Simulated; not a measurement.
# YW: a trial structure relaxed, part 3 of 3

Where does YW go from the start given, CuAu (L1_0) type (P4/mmm, No. 123)?

DFT r2SCAN, scalar-relativistic, plane waves, PAW. The steps go on from the part before.

### Step 4. Relaxation repeated

input.yaml

```yaml
crystal:
  lattice:
    - [2.8875892961, 0.0, 0.0]
    - [0.0, 2.8875892961, 0.0]
    - [0.0, 0.0, 5.0144385067]
  atoms:
    - { symbol: "Y", position: [0.5, 0.5, 0.5] }
    - { symbol: W, position: [0.0, 0.0, 0.0] }
basis:
  ecutwfc: 500
kpoints:
  mp_grid: { grid: [20, 20, 12] }
hamiltonian:
  xc: r2scan
scf:
  occupations: { method: gaussian, width: 0.1 }
output:
  forces: true
  stress: true
  eigenvalues: true
relax:
  adjacent_minimum: "off"
  f_tol: 0.01
  max_steps: 80
  cell: { stress_tol: 0.05 }
```

Command:

```sh
$ dft run input.yaml --threads 1 --pin off --max-ram 2560MiB --backend cpu --events-out ev --progress --plain --runs-dir out
```

Log:

```text
Warning: RAYON_NUM_THREADS=1 ignored (pool sized by the plan → 1); use --threads N
Engine: dft, x86_64-unknown-linux-gnu
Pseudopotentials: kind: paw
Pseudopotential: Y, paw, valence charge 11, recommended cutoff 500 eV (meta_gga), Y.paw
Pseudopotential: W, paw, valence charge 14, recommended cutoff 500 eV (meta_gga), W.paw
Functional definition: r2SCAN
  parameter k0 = 0.174
  parameter k1 = 0.065
  parameter a1 = 4.9479
  exchange = r2scan_x(k0 = k0, k1 = k1, a1 = a1)
  correlation = r2scan_c
Crystal: 2 atoms, lattice volume = 41.811 Å³
Basis set: ecut = 500 eV, 1051 PW (Γ), exchange–correlation on 96×96×160 points (64 copies of the dense FFT grid, shifted against one another)
Bands: 17, of which v1, the nominal top of the filled ones, is band 13 counted from 1 (12 counted from 0)
Symmetry: 16 space group operations
Space group: P4/mmm (ITA 123), of the structure as read, at distance tolerance 3.5e-5 Å
k-points: 462 of 4800
Non-local potential: Y, projectors of the file, l = 0: 3, l = 1: 2, l = 2: 2, l = 3: 1
Non-local potential: W, projectors of the file, l = 0: 3, l = 1: 2, l = 2: 2, l = 3: 1
PAW form: soft (Blöchl's): semilocal exchange-correlation on the pseudo side does not see the compensation charge
PAW frozen core: Y, regenerated for the run's functional (the file was generated under x = pbe(κ = 0.804, μ = 0.2195149727645171), c = pbe(β = 0.06672455060314922))
PAW frozen core: W, regenerated for the run's functional (the file was generated under x = pbe(κ = 0.804, μ = 0.2195149727645171), c = pbe(β = 0.06672455060314922))
PAW one-centre angular grid: Y, 590 points (default); XC on 160 Gauss nodes
PAW one-centre angular grid: W, 590 points (default); XC on 160 Gauss nodes
Initial density: superposition of atomic densities (neutral atoms: chi_scale 0, normalization atom), corrected by the library's trained network
Initial wavefunctions: pseudopotential atomic-orbital guess
Functional: x = r2scan, c = r2scan; τ floored in thin density (d = 2e-4 eV/Å³)
SCF iter   1: F=—  HF=-14255.409742 eV  |F-HF|=—  |Δ(HF+E_count)|=         —  Δρ=1.44e-2  dr2=3.12e-1  dr2_τ=4.25e-2  ethr=1.77e-3  ⟨swp⟩=5.0  Hψ=35979  notcnv=0
preconditioner: auto → none  [metal: Δε(μ)=0.004 eV  Ē_g=4.519 eV  σ=0.100 eV  W_gap=0.02  n_scr=6 (ndim 8)  ℏωp=17.2 eV  f_vac=0.000  D(μ)=1.88/eV (n_scr^D=16)  sad-step TF]
SCF iter   2: F=—  HF=-14255.438014 eV  |F-HF|=—  |Δ(HF+E_count)|=   2.83e-2  Δρ=5.67e-3  dr2=3.28e-2  dr2_τ=4.64e-3  ethr=1.25e-3  ⟨swp⟩=2.0  Hψ=13288  notcnv=0  defer=65
SCF iter   3: F=—  HF=-14255.439685 eV  |F-HF|=—  |Δ(HF+E_count)|=   1.67e-3  Δρ=1.85e-3  dr2=1.27e-3  dr2_τ=3.06e-4  ethr=1.31e-4  ⟨swp⟩=2.2  Hψ=10381  notcnv=0  defer=66
SCF iter   4: F=—  HF=-14255.439864 eV  |F-HF|=—  |Δ(HF+E_count)|=   1.80e-4  Δρ=7.52e-4  dr2=1.43e-4  dr2_τ=1.08e-5  ethr=5.08e-6  ⟨swp⟩=2.3  Hψ=10766  notcnv=0  defer=66
SCF iter   5: F=—  HF=-14255.439942 eV  |F-HF|=—  |Δ(HF+E_count)|=   7.73e-5  Δρ=1.77e-4  dr2=6.92e-6  dr2_τ=5.22e-7  ethr=5.73e-7  ⟨swp⟩=2.6  Hψ=12066  notcnv=0  defer=66
SCF iter   6: F=—  HF=-14255.439948 eV  |F-HF|=—  |Δ(HF+E_count)|=   6.40e-6  Δρ=3.57e-5  dr2=5.31e-7  dr2_τ=5.33e-8  ethr=2.77e-8  ⟨swp⟩=2.6  Hψ=12488  notcnv=0  defer=67
SCF iter   7: F=-14255.439948 eV  HF=-14255.439948 eV  |F-HF|=6.41e-9  |Δ(HF+E_count)|=   1.27e-7  Δρ=5.20e-6  dr2=1.42e-8  dr2_τ=8.87e-10  ethr=4.00e-10  ⟨swp⟩=6.5  Hψ=32837  notcnv=0
SCF 1 converged in 7 iterations: F = -14255.439948 eV  dr2 = 1.42e-8
relax step   1: F+E_penalty+E_count = -14255.43994835 eV  Δ(F+E_penalty+E_count) = +0.000e0 eV  max|allowed force component| = 1.183e-30 eV/Å  Δτ_max = 0.0000 Å  P = +0.026 GPa  Ω = 41.811 Å³  (7 SCF iters, dr2 threshold 1.00e-7 eV, accepted)
Crystal: 2 atoms, lattice volume = 41.803 Å³
Initial density: handed on by an earlier stage of this run
Initial wavefunctions: those handed on with the density
iter 1 solved again at ethr=1.80e-6 eV; its pass at ethr=3.10e-3 eV (dr2=4.51e-4 eV) is discarded
SCF iter   1: F=—  HF=-14255.439727 eV  |F-HF|=—  |Δ(HF+E_count)|=         —  Δρ=6.60e-4  dr2=5.07e-4  dr2_τ=4.20e-4  ethr=1.80e-6  ⟨swp⟩=2.0  Hψ=45502  notcnv=0
preconditioner: auto → none  [metal: Δε(μ)=0.003 eV  Ē_g=4.457 eV  σ=0.100 eV  W_gap=0.02  n_scr=6 (ndim 8)  ℏωp=17.2 eV  f_vac=0.000  D(μ)=2.16/eV (n_scr^D=16)]
SCF iter   2: F=—  HF=-14255.440413 eV  |F-HF|=—  |Δ(HF+E_count)|=   6.86e-4  Δρ=1.27e-3  dr2=2.86e-3  dr2_τ=1.39e-4  ethr=1.80e-6  ⟨swp⟩=2.4  Hψ=12398  notcnv=0  recentre
SCF iter   3: F=—  HF=-14255.440037 eV  |F-HF|=—  |Δ(HF+E_count)|=   3.76e-4  Δρ=2.00e-4  dr2=1.66e-5  dr2_τ=8.74e-7  ethr=1.80e-6  ⟨swp⟩=2.0  Hψ=10021  notcnv=0
SCF iter   4: F=—  HF=-14255.440040 eV  |F-HF|=—  |Δ(HF+E_count)|=   3.01e-6  Δρ=9.98e-5  dr2=3.24e-6  dr2_τ=1.37e-7  ethr=6.62e-8  ⟨swp⟩=1.1  Hψ=8221  notcnv=0
SCF iter   5: F=-14255.440041 eV  HF=-14255.440041 eV  |F-HF|=5.27e-8  |Δ(HF+E_count)|=   6.19e-7  Δρ=1.46e-5  dr2=1.05e-7  dr2_τ=8.11e-9  ethr=5.58e-10  ⟨swp⟩=3.5  Hψ=31393  notcnv=0
SCF 2 converged in 5 iterations: F = -14255.440041 eV  dr2 = 1.05e-7
relax step   2: F+E_penalty+E_count = -14255.44004080 eV  Δ(F+E_penalty+E_count) = -9.245e-5 eV  max|allowed force component| = 1.637e-29 eV/Å  Δτ_max = 0.0000 Å  P = +0.109 GPa  Ω = 41.803 Å³  energy of the carried Pulay correction = +3.726e-6 eV  (5 SCF iters, dr2 threshold 1.40e-7 eV, accepted)
Crystal: 2 atoms, lattice volume = 41.855 Å³
iter 1 solved again at ethr=7.75e-9 eV; its pass at ethr=3.10e-3 eV (dr2=1.94e-6 eV) is discarded
SCF iter   1: F=—  HF=-14255.439964 eV  |F-HF|=—  |Δ(HF+E_count)|=         —  Δρ=1.07e-4  dr2=4.32e-6  dr2_τ=6.04e-5  ethr=7.75e-9  ⟨swp⟩=3.0  Hψ=50991  notcnv=0
preconditioner: auto → none  [metal: Δε(μ)=0.001 eV  Ē_g=4.450 eV  σ=0.100 eV  W_gap=0.01  n_scr=6 (ndim 8)  ℏωp=17.2 eV  f_vac=0.000  D(μ)=2.18/eV (n_scr^D=20)]
SCF iter   2: F=—  HF=-14255.440041 eV  |F-HF|=—  |Δ(HF+E_count)|=   7.69e-5  Δρ=4.18e-5  dr2=1.13e-6  dr2_τ=1.03e-7  ethr=7.75e-9  ⟨swp⟩=2.3  Hψ=13923  notcnv=0
SCF iter   3: F=—  HF=-14255.440042 eV  |F-HF|=—  |Δ(HF+E_count)|=   7.53e-7  Δρ=5.88e-5  dr2=5.50e-6  dr2_τ=2.87e-7  ethr=4.51e-9  ⟨swp⟩=2.0  Hψ=10080  notcnv=0  recentre
SCF iter   4: F=-14255.440041 eV  HF=-14255.440041 eV  |F-HF|=4.13e-8  |Δ(HF+E_count)|=   7.20e-7  Δρ=1.90e-5  dr2=6.17e-8  dr2_τ=5.62e-9  ethr=4.73e-10  ⟨swp⟩=3.3  Hψ=28837  notcnv=0
SCF 3 converged in 4 iterations: F = -14255.440041 eV  dr2 = 6.17e-8
relax step   3: F+E_penalty+E_count = -14255.44004142 eV  Δ(F+E_penalty+E_count) = -6.176e-7 eV  max|allowed force component| = 2.761e-30 eV/Å  Δτ_max = 0.0000 Å  P = -0.056 GPa  Ω = 41.855 Å³  energy of the carried Pulay correction = -1.975e-5 eV  (4 SCF iters, dr2 threshold 1.18e-7 eV, accepted)
Crystal: 2 atoms, lattice volume = 41.833 Å³
iter 1 solved again at ethr=3.30e-8 eV; its pass at ethr=3.10e-3 eV (dr2=8.24e-6 eV) is discarded
SCF iter   1: F=—  HF=-14255.440046 eV  |F-HF|=—  |Δ(HF+E_count)|=         —  Δρ=7.22e-5  dr2=8.53e-6  dr2_τ=6.14e-6  ethr=3.30e-8  ⟨swp⟩=2.0  Hψ=44887  notcnv=0
preconditioner: auto → none  [metal: Δε(μ)=0.005 eV  Ē_g=4.452 eV  σ=0.100 eV  W_gap=0.03  n_scr=6 (ndim 8)  ℏωp=17.2 eV  f_vac=0.000  D(μ)=2.19/eV (n_scr^D=20)]
SCF iter   2: F=—  HF=-14255.440061 eV  |F-HF|=—  |Δ(HF+E_count)|=   1.52e-5  Δρ=1.65e-4  dr2=4.81e-5  dr2_τ=2.41e-6  ethr=3.30e-8  ⟨swp⟩=2.0  Hψ=12408  notcnv=0  recentre
SCF iter   3: F=—  HF=-14255.440054 eV  |F-HF|=—  |Δ(HF+E_count)|=   6.98e-6  Δρ=1.56e-5  dr2=6.34e-8  dr2_τ=6.43e-9  ethr=3.30e-8  ⟨swp⟩=2.0  Hψ=9949  notcnv=0
SCF iter   4: F=—  HF=-14255.440055 eV  |F-HF|=—  |Δ(HF+E_count)|=   6.94e-8  Δρ=7.13e-6  dr2=1.19e-8  dr2_τ=1.73e-9  ethr=3.25e-11  ⟨swp⟩=5.1  Hψ=28137  notcnv=0
SCF iter   5: F=-14255.440055 eV  HF=-14255.440055 eV  |F-HF|=1.56e-10  |Δ(HF+E_count)|=   7.16e-9  Δρ=9.77e-7  dr2=1.97e-10  dr2_τ=6.35e-11  ethr=3.25e-11  ⟨swp⟩=4.5  Hψ=23673  notcnv=0
SCF 4 converged in 5 iterations: F = -14255.440055 eV  dr2 = 1.97e-10
relax step   4: F+E_penalty+E_count = -14255.44005451 eV  Δ(F+E_penalty+E_count) = -1.310e-5 eV  max|allowed force component| = 0.000e0 eV/Å  Δτ_max = 0.0000 Å  P = +0.005 GPa  Ω = 41.833 Å³  energy of the carried Pulay correction = -1.000e-5 eV  (5 SCF iters, dr2 threshold 8.11e-9 eV, accepted)
Initial wavefunctions: pseudopotential atomic-orbital guess (no wavefunctions were taken with the density)
iter 1 solved again at ethr=2.72e-8 eV; its pass at ethr=3.10e-3 eV (dr2=6.81e-6 eV) is discarded
SCF iter   1: F=—  HF=-14255.440063 eV  |F-HF|=—  |Δ(HF+E_count)|=         —  Δρ=7.09e-6  dr2=2.41e-9  dr2_τ=2.45e-8  ethr=2.72e-8  ⟨swp⟩=4.1  Hψ=58645  notcnv=0
preconditioner: auto → none  [metal: Δε(μ)=0.004 eV  Ē_g=4.452 eV  σ=0.100 eV  W_gap=0.02  n_scr=6 (ndim 8)  ℏωp=17.2 eV  f_vac=0.000  D(μ)=2.18/eV (n_scr^D=16)]
SCF iter   2: F=—  HF=-14255.440063 eV  |F-HF|=—  |Δ(HF+E_count)|=   1.99e-7  Δρ=3.49e-6  dr2=8.57e-10  dr2_τ=8.73e-10  ethr=9.63e-12  ⟨swp⟩=2.9  Hψ=14954  notcnv=0
SCF iter   3: F=—  HF=-14255.440063 eV  |F-HF|=—  |Δ(HF+E_count)|=   2.01e-9  Δρ=2.17e-6  dr2=7.08e-9  dr2_τ=3.32e-10  ethr=3.43e-12  ⟨swp⟩=2.8  Hψ=13607  notcnv=0  recentre
SCF iter   4: F=-14255.440063 eV  HF=-14255.440063 eV  |F-HF|=1.09e-11  |Δ(HF+E_count)|=  8.39e-10  Δρ=3.06e-7  dr2=1.00e-11  dr2_τ=9.25e-12  ethr=1.00e-12  ⟨swp⟩=5.1  Hψ=38302  notcnv=0
SCF 5 converged in 4 iterations: F = -14255.440063 eV  dr2 = 1.00e-11
relax step   5: F+E_penalty+E_count = -14255.44006307 eV  Δ(F+E_penalty+E_count) = -8.552e-6 eV  max|allowed force component| = 2.465e-30 eV/Å  Δτ_max = 0.0000 Å  P = +0.005 GPa  Ω = 41.833 Å³  stress off target by 7.28e-3 GPa  SCF on the basis re-selected at this cell (its energy is not comparable with the rows above)  (4 SCF iters)
basis re-selected at this cell: Δ(F+E_penalty+E_count) = -8.552e-6 eV, ΔP = +0.000 GPa vs the last step (what re-selecting the basis moved, of the pressure what is left beyond the Pulay correction that the steps carried, after the strain that the cell walked since its last selection, with what the two solves' SCF thresholds leave and, on support functions, any second-order correction that the steps lacked; it is no measure of the basis error at this ecutwfc). This SCF's stress stands 7.28e-3 GPa from its target on what of the cell is left free (relax.cell.stress_tol is 5.00e-2 GPa) and its largest allowed force component is 2.47e-30 eV/Å (relax.f_tol is 1.00e-2 eV/Å): within both
SCF converged after 4 iterations
Free energy (F): -14255.440063 eV
Harris-Foulkes:  -14255.440063 eV  (|F-HF|=1.09e-11)
Internal energy: -14255.429148 eV  (E = F + TS)
E sigma→0 (E₀):  -14255.434605 eV
Entropy (-TS):   -0.010916 eV (-5.458 meV/atom)
Fermi energy:    15.819280 eV
--- Per-component energies (eV) ---
  E_band       = -235.269077
  E_kinetic    = 755.937281
  E_local      = -1283.493168  (includes V_loc(G=0)·N_el)
  E_nonlocal   = 53.035174
  E_hartree    = 439.118722
  E_xc         = -416.533054
  E_vxc        = -481.533429  (∫ρ·V_xc dr)
  E_paw        = -11435.064911  (= ΣΔE_a)
  E_vpaw       = -183.093862  (= ΣTr[D̂ρ^β])
  E_aug_tail   = -0.000045  (compensation charges beyond the density's cutoff)
  E_vtau       = 25.641481  (kinetic-family band-sum trace: ∫τ·v_τ [+ j·A + Jᵃ·Aᵃ] dr)
  E_ewald      = -2367.687244
  E_core_change = -0.741902  (= ΣΔE_core)
  E_smearing   = -0.010916  (= −TS)
  E_closure    = -0.000000  (closes the sum)
  Σ components = -14255.440063   (vs F -14255.440063, Δ=0.00e0)
--- Forces (eV/Å), atoms counted from 1 ---
  atom   1  Y      0.00000000     0.00000000     0.00000000
  atom   2  W     -0.00000000    -0.00000000     0.00000000
  max |Σ_I F_I| component: 4.54e-30 eV/Å
--- Stress (GPa, compression-positive) ---
        0.007275       0.000000       0.000000
        0.000000       0.007275       0.000000
        0.000000       0.000000       0.000913
  P = ⅓ Tr σ = 0.0052 GPa (0.052 kbar)
--- Band table (eV; the first three rows and the last of 462) ---
  k-point 0: bands = ["-59.7793", "-27.9493", "-23.3564", "-23.0585", "-23.0585", "-7.1698", "-6.4861", "-6.4861", "8.6605", "12.1875", "12.7842", "15.8266", "17.1662", "17.2866", "17.2866", "17.5233", "19.7698"]
  k-point 1: bands = ["-59.7793", "-27.9497", "-23.3556", "-23.0585", "-23.0585", "-7.1743", "-6.4863", "-6.4863", "8.7241", "12.2043", "12.7983", "15.7951", "16.9075", "17.3184", "17.3184", "17.5494", "19.7719"]
  k-point 2: bands = ["-59.7793", "-27.9507", "-23.3532", "-23.0585", "-23.0585", "-7.1864", "-6.4868", "-6.4868", "8.9082", "12.2467", "12.8380", "15.7083", "16.3794", "17.4092", "17.4092", "17.4570", "19.7774"]
  k-point 461: bands = ["-59.7140", "-27.4336", "-23.5579", "-23.5579", "-23.2310", "-8.0692", "-8.0692", "-6.6540", "12.6300", "12.9814", "14.5602", "14.5602", "15.8547", "15.8547", "16.1327", "20.0474", "21.3588"]
--- Relaxed structure (4 steps of the walk, 4 accepted, 1 SCFs on fresh bases) ---
  F+E_penalty+E_count = -14255.44006307 eV   max|allowed force component| = 2.465e-30 eV/Å   (the final SCF, on the basis selected at the relaxed cell)
  cell:  # Å, volume = 41.8332 Å³
    - [2.8912780275014565, 6.00863916877115e-35, 0.0]
    - [4.0057594458474337e-35, 2.8912780275014565, 0.0]
    - [0.0, 0.0, 5.004275116657237]
  atoms:
    - { symbol: Y, position: [0.5, 0.5, 0.5] }
    - { symbol: W, position: [-1.954008103426485e-37, 2.0191417068740346e-36, 0.0] }
```

Run time: 82 s. Hardware: 1 thread of Intel Xeon 6975P-C (Granite Rapids), shared host; peak memory 0.79 GiB.

Relaxation path:

```
step  E - E(step 1) (eV/cell)  largest force component (eV/Å)  pressure (GPa)  volume (Å³)
   1                   0.0000                          0.0000            0.03        41.81
   2                  -0.0001                          0.0000            0.11        41.80
   3                  -0.0001                          0.0000           -0.06        41.85
   4                  -0.0001                          0.0000            0.00        41.83
   5                  -0.0001                          0.0000            0.01        41.83
```

Step 1 is the start. Step 5 repeats the geometry before it on a plane-wave basis chosen anew for that cell, so its energy need not be comparable with the rows above.

|  | before | after | change |
| --- | --- | --- | --- |
| a (Å) | 2.888 | 2.891 | +0.1 % |
| b (Å) | 2.888 | 2.891 | +0.1 % |
| c (Å) | 5.014 | 5.004 | -0.2 % |
| volume (Å³/atom) | 20.91 | 20.92 | +0.1 % |
| shortest distance (Å) | 2.888 | 2.891 | +0.1 % |
| space group (0.01 Å) | P4/mmm | P4/mmm | same |

Forces and stress were held to the start's 16 operations: a distortion of lower symmetry was not tested.

### Step 5. Results

This closing draws on all 3 parts. Changes of volume or cell count from the first structure of part 1.

```
       quantity                                                                      value
           cell  a = 2.891 Å, b = 2.891 Å, c = 5.004 Å, α = 90.00°, β = 90.00°, γ = 90.00°
    space group                                                           P4/mmm (No. 123)
         volume                                                              20.92 Å³/atom
gap on the mesh                                                               none (metal)
```

In words: The space group stayed P4/mmm, and from the first guess the volume went from 22.36 to 20.92 Å³/atom. The runs treat W without spin-orbit coupling.
